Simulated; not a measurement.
# BaAs: further runs on a relaxed guess

Method: DFT PBE, scalar-relativistic, plane waves, PAW, unless a step names another level.

### Step 1. Starting point

The structure is orthorhombic, space group Cmcm (No. 63). The conventional cell has a = 4.780 Å, b = 11.444 Å, c = 5.042 Å, α = 90.00°, β = 90.00°, γ = 90.00°. Ba (site symmetry m2m) is surrounded by 7 As at 3.25 to 3.60 Å. As (site symmetry m2m) has 2 As at 2.83 Å and 7 Ba at 3.25 to 3.60 Å as nearest neighbours.

Coordinates:

```
CELL_PARAMETERS angstrom
2.38990 -5.72199 0.00000
2.38990 5.72199 0.00000
0.00000 0.00000 5.04199
ATOMIC_POSITIONS crystal
Ba 0.36301 0.63699 0.75000
Ba 0.63699 0.36301 0.25000
As 0.94414 0.05586 0.25000
As 0.05586 0.94414 0.75000
```

The cell was relaxed beforehand at this level, starting from a generated guess, and another structure or a mixture of phases may lie lower. At a tolerance of 0.05 Å it has space group Cmcm (No. 63); it has 34.47 Å³/atom, an uncorrected energy of -0.88 eV/atom over the elements.

### Step 2. Bands, states and charges

The input, input.yaml:

```yaml
crystal:
  lattice:
    - [2.3899011616, -5.7219898609, 0.0]
    - [2.3899011616, 5.7219898609, 0.0]
    - [0.0, 0.0, 5.0419915917]
  atoms:
    - { symbol: Ba, position: [0.363014749, 0.636985251, 0.75] }
    - { symbol: Ba, position: [0.636985251, 0.363014749, 0.25] }
    - { symbol: As, position: [0.9441359816, 0.0558640184, 0.25] }
    - { symbol: As, position: [0.0558640184, 0.9441359816, 0.75] }
basis:
  ecutwfc: 420
kpoints:
  mp_grid: { grid: [10, 10, 10] }
  band_path:
    path:
      - [[0.0, 0.0, 0.0], [-0.5, 0.5, 0.0], [-0.29361197, 0.70638803, 0.0]]
      - [[0.29361197, 0.29361197, 0.0], [0.0, 0.0, 0.0], [0.0, 0.0, 0.5], [0.29361197, 0.29361197, 0.5]]
      - [[-0.29361197, 0.70638803, 0.5], [-0.5, 0.5, 0.5], [-0.5, 0.5, 0.0]]
      - [[0.0, 0.0, 0.0], [0.0, 0.5, 0.0], [0.0, 0.5, 0.5], [0.0, 0.0, 0.5], [-0.5, 0.5, 0.5]]
    npoints: 14
hamiltonian:
  xc: pbe
scf:
  occupations: { method: gaussian, width: 0.1 }
  n_extra_bands: 10
output:
  forces: true
  stress: true
  eigenvalues: true
  populations: true
  dos: { projected: true, de: 0.02, nscf_kmesh: { grid: [12, 12, 12] } }
  bader: true
  write_density: true
  write_potential: true
  elf: true
  volumetric_format: npy
```

Launch:

```
dft run input.yaml --threads 1 --pin off --max-ram 2048MiB --backend cpu --events-out ev --progress --plain --runs-dir out
```

Q: Estimate wall time and peak memory on 1 thread of Intel Xeon 6975P-C (Granite Rapids), shared host.

About 81 s, with a peak of 1.2 GiB.
